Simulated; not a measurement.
# C8H24O4Si4: relaxing the atoms

Aim: for C8H24O4Si4, 2 runs in a chain (relaxing the atoms).

Computed with an electronic-structure code (DFT B3LYP+D3(BJ), Gaussian basis def2-SVP, and further levels as typed in the inputs, unless a step's input says otherwise).

## (1) The structure to begin with

Bond lengths (14 of 40 bonds, heavy atoms first): C1–Si2 1.870 Å, Si2–C3 1.874 Å, Si2–O4 1.735 Å, O4–Si5 1.732 Å, Si5–C6 1.870 Å, Si5–C7 1.874 Å, Si5–O8 1.735 Å, O8–Si9 1.732 Å, Si9–C10 1.874 Å, Si9–C11 1.870 Å, Si9–O12 1.735 Å, O12–Si13 1.732 Å, Si13–C14 1.874 Å, Si13–C15 1.870 Å. Angles (14 of 76 angles, heavy atoms first): C1–Si2–C3 104.9°, C1–Si2–O4 108.2°, C1–Si2–O16 109.2°, C3–Si2–O4 113.3°, C3–Si2–O16 108.1°, O4–Si2–O16 112.8°, Si2–O4–Si5 111.4°, O4–Si5–C6 109.2°, O4–Si5–C7 108.1°, O4–Si5–O8 112.8°, C6–Si5–C7 104.9°, C6–Si5–O8 108.2°, C7–Si5–O8 113.3°, Si5–O8–Si9 111.4°.

As a file:

```xyz
40

C     3.4235    1.0071   -0.8324
Si    1.7198    0.2443   -0.9509
C     1.6614   -0.5386   -2.6522
O     1.5492   -0.9035    0.3392
Si    0.2110   -1.9680    0.0655
C     0.8002   -3.4629   -0.8919
C    -0.3419   -2.6460    1.7223
O    -1.0716   -1.2203   -0.8330
Si   -1.9712   -0.1148    0.1505
C    -2.8026    1.1265   -0.9804
C    -3.3788   -1.0301    0.9748
O    -1.0062    0.6238    1.3892
Si    0.0405    1.8384    0.7350
C     1.4831    2.0581    1.9103
C    -0.8449    3.4859    0.7495
O     0.5286    1.5001   -0.8954
H     3.6138    1.3834    0.1906
H     3.5026    1.8447   -1.5553
H     4.1844    0.2381   -1.0776
H     1.9106    0.2303   -3.4117
H     2.4073   -1.3572   -2.7098
H     0.6468   -0.9306   -2.8645
H     1.0257   -3.1924   -1.9408
H     0.0047   -4.2359   -0.8853
H     1.7124   -3.8715   -0.4109
H     0.4922   -3.2218    2.1728
H    -1.2089   -3.3218    1.5761
H    -0.6134   -1.8195    2.4089
H    -3.3758    1.8561   -0.3730
H    -2.0491    1.6530   -1.5995
H    -3.5018    0.5894   -1.6534
H    -2.9984   -1.7005    1.7687
H    -3.9235   -1.6279    0.2155
H    -4.0736   -0.2952    1.4302
H     1.0990    2.4021    2.8923
H     2.1774    2.8229    1.5068
H     2.0157    1.0971    2.0551
H    -1.2915    3.6547    1.7507
H    -1.6412    3.5094   -0.0184
H    -0.1154    4.2930    0.5327
```

## (2) Relaxing the atoms: C8H24O4Si4

The input, input.yaml:

```yaml
relax:
  f_tol: 0.002
  max_steps: 200
crystal:
  periodic: [false, false, false]
  atoms:
    - { symbol: C, position_ang: [3.42347, 1.00711, -0.8324] }
    - { symbol: Si, position_ang: [1.71978, 0.24433, -0.95094] }
    - { symbol: C, position_ang: [1.66143, -0.53859, -2.6522] }
    - { symbol: O, position_ang: [1.54919, -0.90352, 0.33924] }
    - { symbol: Si, position_ang: [0.211, -1.96795, 0.06546] }
    - { symbol: C, position_ang: [0.80019, -3.46288, -0.89186] }
    - { symbol: C, position_ang: [-0.34194, -2.646, 1.72231] }
    - { symbol: O, position_ang: [-1.07161, -1.22034, -0.83298] }
    - { symbol: Si, position_ang: [-1.97125, -0.11479, 0.15045] }
    - { symbol: C, position_ang: [-2.80258, 1.12647, -0.9804] }
    - { symbol: C, position_ang: [-3.37875, -1.03015, 0.97476] }
    - { symbol: O, position_ang: [-1.00623, 0.6238, 1.38917] }
    - { symbol: Si, position_ang: [0.04046, 1.8384, 0.73503] }
    - { symbol: C, position_ang: [1.48309, 2.05812, 1.91029] }
    - { symbol: C, position_ang: [-0.84491, 3.48592, 0.7495] }
    - { symbol: O, position_ang: [0.52864, 1.50005, -0.89543] }
    - { symbol: H, position_ang: [3.61383, 1.38339, 0.19057] }
    - { symbol: H, position_ang: [3.50259, 1.84467, -1.5553] }
    - { symbol: H, position_ang: [4.18435, 0.23811, -1.07764] }
    - { symbol: H, position_ang: [1.91061, 0.23035, -3.41174] }
    - { symbol: H, position_ang: [2.40732, -1.35723, -2.70979] }
    - { symbol: H, position_ang: [0.64679, -0.93061, -2.8645] }
    - { symbol: H, position_ang: [1.02569, -3.19236, -1.94079] }
    - { symbol: H, position_ang: [0.00469, -4.23592, -0.88529] }
    - { symbol: H, position_ang: [1.71238, -3.87153, -0.41095] }
    - { symbol: H, position_ang: [0.49218, -3.22182, 2.1728] }
    - { symbol: H, position_ang: [-1.20893, -3.32184, 1.5761] }
    - { symbol: H, position_ang: [-0.61336, -1.81949, 2.40894] }
    - { symbol: H, position_ang: [-3.37577, 1.85614, -0.37305] }
    - { symbol: H, position_ang: [-2.04911, 1.65303, -1.59948] }
    - { symbol: H, position_ang: [-3.50177, 0.58936, -1.65339] }
    - { symbol: H, position_ang: [-2.99836, -1.70046, 1.76866] }
    - { symbol: H, position_ang: [-3.92346, -1.62785, 0.21555] }
    - { symbol: H, position_ang: [-4.07359, -0.29517, 1.43021] }
    - { symbol: H, position_ang: [1.09898, 2.40211, 2.89233] }
    - { symbol: H, position_ang: [2.17738, 2.82293, 1.50675] }
    - { symbol: H, position_ang: [2.01568, 1.09706, 2.05505] }
    - { symbol: H, position_ang: [-1.29152, 3.65471, 1.7507] }
    - { symbol: H, position_ang: [-1.64116, 3.50943, -0.01844] }
    - { symbol: H, position_ang: [-0.11545, 4.29298, 0.53273] }
basis:
  gaussian: { orbitals: def2-SVP }
hamiltonian:
  xc: { name: B3LYP }
  dispersion: d3bj
```

Started as:

```sh
dft run input.yaml --threads 8 --pin off --max-ram 20480MiB --backend cpu --events-out ev --progress --plain --runs-dir out
```

The log of the run:

```text
Warning: RAYON_NUM_THREADS=8 ignored (pool sized by the plan → 8); use --threads N
The last accepted step is kept in <dir> (removed where the run ends without a failure and the disk answers)
Engine: dft, aarch64-unknown-linux-gnu
Functional definition: B3LYP
  parameter a0 = 0.2
  parameter ax = 0.72
  parameter ac = 0.81
  exchange = (1 - a0 - ax)*slater_x + ax*b88_x + a0*exact_x
  correlation = (1 - ac)*vwn_rpa_c + ac*lyp_c
3852 factors; integrals over basis functions are off by at most 5.5e-4 eV
mean field evaluation 1: about -48335.0288 eV, gradient 1.4e2 eV
mean field evaluation 2: about -48309.9317 eV, gradient 1.8e2 eV
mean field evaluation 4: about -48378.1521 eV, gradient 5.8e0 eV
mean field evaluation 8: about -48378.2508 eV, gradient 1.5e-1 eV
mean field evaluation 16: about -48378.2509 eV, gradient 8.3e-5 eV
mean field -48378.25085259 eV, -1777.8679268763 hartree, gradient 8.3e-5 eV, S^2 0.000000; 0 other end points of the search recorded, 0 dependent functions left out
the calculation of the forces begins
reference -48378.25128836 eV, -1777.8679428907 hartree; 80, 80 occupied and 280, 280 virtual orbitals, 3852 factors
relax step   1: F+E_penalty+E_count = -48380.84449949 eV  Δ(F+E_penalty+E_count) = +0.000e0 eV  max|allowed force component| = 2.466e0 eV/Å  Δτ_max = 0.0000 Å  (28 SCF iters, accepted)
these checks for a lower state are left out or cut short: starts, cluster_reference, orbital_swaps, neighbouring_geometries, increment
3852 factors; integrals over basis functions are off by at most 5.3e-4 eV
mean field -48379.17097250 eV, -1777.9017406597 hartree, gradient 1.4e-5 eV, S^2 0.000000; 0 other end points of the search recorded, 0 dependent functions left out
the calculation of the forces begins
reference -48379.17141220 eV, -1777.9017568184 hartree; 80, 80 occupied and 280, 280 virtual orbitals, 3852 factors
relax step   2: F+E_penalty+E_count = -48381.69438132 eV  Δ(F+E_penalty+E_count) = -8.499e-1 eV  max|allowed force component| = 1.339e0 eV/Å  Δτ_max = 0.1921 Å  (29 SCF iters, accepted)
these checks for a lower state are left out or cut short: starts, cluster_reference, orbital_swaps, neighbouring_geometries, increment
3852 factors; integrals over basis functions are off by at most 4.9e-4 eV
mean field -48379.64224978 eV, -1777.9190597800 hartree, gradient 1.9e-5 eV, S^2 0.000000; 0 other end points of the search recorded, 0 dependent functions left out
the calculation of the forces begins
reference -48379.64270115 eV, -1777.9190763676 hartree; 80, 80 occupied and 280, 280 virtual orbitals, 3852 factors
relax step   3: F+E_penalty+E_count = -48382.08790737 eV  Δ(F+E_penalty+E_count) = -3.935e-1 eV  max|allowed force component| = 5.833e-1 eV/Å  Δτ_max = 0.2000 Å  (28 SCF iters, accepted)
[... from here on, the SCF cycles and remarks between the steps are left out ...]
relax step   4: F+E_penalty+E_count = -48382.22980507 eV  Δ(F+E_penalty+E_count) = -1.419e-1 eV  max|allowed force component| = 4.627e-1 eV/Å  Δτ_max = 0.1314 Å  (28 SCF iters, accepted)
relax step   5: F+E_penalty+E_count = -48382.27387014 eV  Δ(F+E_penalty+E_count) = -4.407e-2 eV  max|allowed force component| = 3.441e-1 eV/Å  Δτ_max = 0.1455 Å  (29 SCF iters, accepted)
relax step   6: F+E_penalty+E_count = -48382.29919524 eV  Δ(F+E_penalty+E_count) = -2.533e-2 eV  max|allowed force component| = 1.366e-1 eV/Å  Δτ_max = 0.0673 Å  (29 SCF iters, accepted)
relax step   7: F+E_penalty+E_count = -48382.30680131 eV  Δ(F+E_penalty+E_count) = -7.606e-3 eV  max|allowed force component| = 3.769e-2 eV/Å  Δτ_max = 0.0780 Å  (30 SCF iters, accepted)
relax step   8: F+E_penalty+E_count = -48382.31011034 eV  Δ(F+E_penalty+E_count) = -3.309e-3 eV  max|allowed force component| = 2.917e-2 eV/Å  Δτ_max = 0.0569 Å  (28 SCF iters, accepted)
relax step   9: F+E_penalty+E_count = -48382.31347260 eV  Δ(F+E_penalty+E_count) = -3.362e-3 eV  max|allowed force component| = 4.492e-2 eV/Å  Δτ_max = 0.0863 Å  (29 SCF iters, accepted)
relax step  10: F+E_penalty+E_count = -48382.31598060 eV  Δ(F+E_penalty+E_count) = -2.508e-3 eV  max|allowed force component| = 4.937e-2 eV/Å  Δτ_max = 0.0941 Å  (29 SCF iters, accepted)
relax step  11: F+E_penalty+E_count = -48382.31797292 eV  Δ(F+E_penalty+E_count) = -1.992e-3 eV  max|allowed force component| = 4.101e-2 eV/Å  Δτ_max = 0.0385 Å  (29 SCF iters, accepted)
relax step  12: F+E_penalty+E_count = -48382.31941345 eV  Δ(F+E_penalty+E_count) = -1.441e-3 eV  max|allowed force component| = 2.394e-2 eV/Å  Δτ_max = 0.0560 Å  (29 SCF iters, accepted)
relax step  13: F+E_penalty+E_count = -48382.31965525 eV  Δ(F+E_penalty+E_count) = -2.418e-4 eV  max|allowed force component| = 1.436e-2 eV/Å  Δτ_max = 0.0204 Å  (30 SCF iters, accepted)
relax step  14: F+E_penalty+E_count = -48382.31975541 eV  Δ(F+E_penalty+E_count) = -1.002e-4 eV  max|allowed force component| = 4.831e-3 eV/Å  Δτ_max = 0.0050 Å  (22 SCF iters, accepted)
relax step  15: F+E_penalty+E_count = -48382.31976588 eV  Δ(F+E_penalty+E_count) = -1.047e-5 eV  max|allowed force component| = 2.849e-3 eV/Å  Δτ_max = 0.0022 Å  (21 SCF iters, accepted)
these checks for a lower state are left out or cut short: starts, cluster_reference, orbital_swaps, neighbouring_geometries, increment
3852 factors; integrals over basis functions are off by at most 5.1e-4 eV
mean field -48379.91161125 eV, -1777.9289586315 hartree, gradient 3.2e-5 eV, S^2 0.000000; 0 other end points of the search recorded, 0 dependent functions left out
the calculation of the forces begins
reference -48379.91205632 eV, -1777.9289749876 hartree; 80, 80 occupied and 280, 280 virtual orbitals, 3852 factors
relax step  16: F+E_penalty+E_count = -48382.31976992 eV  Δ(F+E_penalty+E_count) = -4.044e-6 eV  max|allowed force component| = 1.747e-3 eV/Å  Δτ_max = 0.0010 Å  (20 SCF iters, accepted)
3852 factors; integrals over basis functions are off by at most 5.1e-4 eV
mean field evaluation 128: about -48379.9116 eV, gradient 3.2e-3 eV
mean field -48379.91161125 eV, -1777.9289586315 hartree, gradient 3.2e-5 eV, S^2 0.000000; 1 other end points of the search recorded, 0 dependent functions left out
the calculation of the forces begins
reference -48379.91205632 eV, -1777.9289749876 hartree; 80, 80 occupied and 280, 280 virtual orbitals, 3852 factors
Total energy: -48382.32021500 eV, -1778.0174731866 hartree
Atom 0 at     3.573979     0.849115    -0.939174 Å, force     0.000818     0.000391    -0.000101 eV/Å
Atom 1 at     1.784973     0.345741    -1.093196 Å, force     0.000502    -0.001348     0.000340 eV/Å
Atom 2 at     1.257043    -0.028690    -2.845314 Å, force    -0.000510    -0.000509    -0.000379 eV/Å
Atom 3 at     1.552857    -0.996821    -0.129524 Å, force     0.001747     0.001466     0.000595 eV/Å
Atom 4 at     0.323503    -2.091434     0.148324 Å, force    -0.001419    -0.000270    -0.000314 eV/Å
Atom 5 at     0.644406    -3.641305    -0.837866 Å, force     0.000327    -0.000788    -0.000323 eV/Å
Atom 6 at     0.221817    -2.379849     1.990960 Å, force    -0.000410     0.000303     0.000634 eV/Å
Atom 7 at    -1.104739    -1.427738    -0.403625 Å, force     0.001220    -0.001341    -0.001507 eV/Å
Atom 8 at    -2.113626    -0.176433     0.047009 Å, force    -0.000102     0.001142     0.000933 eV/Å
Atom 9 at    -2.623100     0.732434    -1.503226 Å, force     0.000255     0.000640    -0.000433 eV/Å
Atom 10 at    -3.548208    -0.862394     1.021216 Å, force    -0.000767    -0.000418     0.000266 eV/Å
Atom 11 at    -1.262637     0.847307     1.053382 Å, force    -0.001241    -0.001727     0.001017 eV/Å
Atom 12 at     0.005147     1.922123     0.897866 Å, force     0.001019     0.000475    -0.000960 eV/Å
Atom 13 at     1.144237     1.676103     2.357583 Å, force     0.000665    -0.000434     0.000177 eV/Å
Atom 14 at    -0.670179     3.654581     0.755827 Å, force    -0.000379     0.000815     0.000159 eV/Å
Atom 15 at     0.814516     1.577249    -0.520231 Å, force    -0.001726     0.001601    -0.000105 eV/Å
Atom 16 at     3.826742     1.036742     0.116555 Å, force     0.000160     0.000092     0.000403 eV/Å
Atom 17 at     3.774513     1.770417    -1.509084 Å, force    -0.000060    -0.000174    -0.000064 eV/Å
Atom 18 at     4.242608     0.057786    -1.314089 Å, force     0.000334    -0.000238    -0.000031 eV/Å
Atom 19 at     1.328158     0.865073    -3.485367 Å, force    -0.000042     0.000319     0.000032 eV/Å
Atom 20 at     1.882889    -0.820377    -3.287953 Å, force     0.000239    -0.000081    -0.000026 eV/Å
Atom 21 at     0.211398    -0.374714    -2.851225 Å, force    -0.000404    -0.000028    -0.000275 eV/Å
Atom 22 at     0.673877    -3.407986    -1.914132 Å, force     0.000026     0.000031    -0.000441 eV/Å
Atom 23 at    -0.148636    -4.388072    -0.672784 Å, force    -0.000261    -0.000308    -0.000080 eV/Å
Atom 24 at     1.609307    -4.093564    -0.558160 Å, force    -0.000158     0.000030     0.000110 eV/Å
Atom 25 at     1.179748    -2.746158     2.393107 Å, force     0.000315     0.000044    -0.000059 eV/Å
Atom 26 at    -0.559247    -3.118005     2.234777 Å, force    -0.000097    -0.000224    -0.000067 eV/Å
Atom 27 at    -0.027592    -1.435754     2.500489 Å, force     0.000043     0.000242     0.000423 eV/Å
Atom 28 at    -3.314804     1.558049    -1.270233 Å, force    -0.000204     0.000063     0.000136 eV/Å
Atom 29 at    -1.732947     1.158561    -1.992290 Å, force     0.000182     0.000142    -0.000432 eV/Å
Atom 30 at    -3.120017     0.058029    -2.218621 Å, force     0.000023    -0.000310    -0.000091 eV/Å
Atom 31 at    -3.183920    -1.367904     1.929736 Å, force     0.000084    -0.000218     0.000376 eV/Å
Atom 32 at    -4.115148    -1.594936     0.424752 Å, force     0.000030     0.000190    -0.000034 eV/Å
Atom 33 at    -4.237396    -0.060474     1.330689 Å, force    -0.000271     0.000206     0.000231 eV/Å
Atom 34 at     0.612107     1.823053     3.310883 Å, force    -0.000297    -0.000053     0.000118 eV/Å
Atom 35 at     1.991159     2.380331     2.323412 Å, force     0.000063     0.000242    -0.000042 eV/Å
Atom 36 at     1.549138     0.651903     2.343029 Å, force     0.000179    -0.000357     0.000283 eV/Å
Atom 37 at    -1.268675     3.918079     1.642494 Å, force     0.000189    -0.000046    -0.000012 eV/Å
Atom 38 at    -1.316702     3.739145    -0.132156 Å, force    -0.000271     0.000094    -0.000338 eV/Å
Atom 39 at     0.143421     4.390757     0.656187 Å, force     0.000198     0.000340    -0.000119 eV/Å
Dipole moment:    -0.000000     0.000000     0.000000 e Å
```

Run time: 5.2 min. Hardware: 8 threads of Arm Neoverse V2, shared host; peak memory 3 GiB.

Relaxation path:

| step | E - E(step 1) (eV) | largest force component (eV/Å) |
| --- | --- | --- |
| 1 | 0.0000 | 2.4663 |
| 2 | -0.8499 | 1.3389 |
| 3 | -1.2434 | 0.5833 |
| 4 | -1.3853 | 0.4627 |
| 5 | -1.4294 | 0.3441 |
| 6 | -1.4547 | 0.1366 |
| 7 | -1.4623 | 0.0377 |
| 8 | -1.4656 | 0.0292 |
| 9 | -1.4690 | 0.0449 |
| 10 | -1.4715 | 0.0494 |
| 11 | -1.4735 | 0.0410 |
| 12 | -1.4749 | 0.0239 |
| 13 | -1.4752 | 0.0144 |
| 14 | -1.4753 | 0.0048 |
| 15 | -1.4753 | 0.0028 |
| 16 | -1.4753 | 0.0017 |

Step 1 is the start.

Before: Bond lengths (14 of 40 bonds, heavy atoms first): C1–Si2 1.870 Å, Si2–C3 1.874 Å, Si2–O4 1.735 Å, O4–Si5 1.732 Å, Si5–C6 1.870 Å, Si5–C7 1.874 Å, Si5–O8 1.735 Å, O8–Si9 1.732 Å, Si9–C10 1.874 Å, Si9–C11 1.870 Å, Si9–O12 1.735 Å, O12–Si13 1.732 Å, Si13–C14 1.874 Å, Si13–C15 1.870 Å. Angles (14 of 76 angles, heavy atoms first): C1–Si2–C3 104.9°, C1–Si2–O4 108.2°, C1–Si2–O16 109.2°, C3–Si2–O4 113.3°, C3–Si2–O16 108.1°, O4–Si2–O16 112.8°, Si2–O4–Si5 111.4°, O4–Si5–C6 109.2°, O4–Si5–C7 108.1°, O4–Si5–O8 112.8°, C6–Si5–C7 104.9°, C6–Si5–O8 108.2°, C7–Si5–O8 113.3°, Si5–O8–Si9 111.4°.

After: Bond lengths (14 of 40 bonds, heavy atoms first): C1–Si2 1.865 Å, Si2–C3 1.868 Å, Si2–O4 1.669 Å, O4–Si5 1.669 Å, Si5–C6 1.865 Å, Si5–C7 1.868 Å, Si5–O8 1.669 Å, O8–Si9 1.669 Å, Si9–C10 1.868 Å, Si9–C11 1.865 Å, Si9–O12 1.669 Å, O12–Si13 1.669 Å, Si13–C14 1.868 Å, Si13–C15 1.865 Å. Angles (14 of 76 angles, heavy atoms first): C1–Si2–C3 113.7°, C1–Si2–O4 107.6°, C1–Si2–O16 109.3°, C3–Si2–O4 109.9°, C3–Si2–O16 107.8°, O4–Si2–O16 108.3°, Si2–O4–Si5 136.6°, O4–Si5–C6 109.3°, O4–Si5–C7 107.8°, O4–Si5–O8 108.3°, C6–Si5–C7 113.7°, C6–Si5–O8 107.6°, C7–Si5–O8 109.9°, Si5–O8–Si9 136.6°.

[end of part 1 of 2]
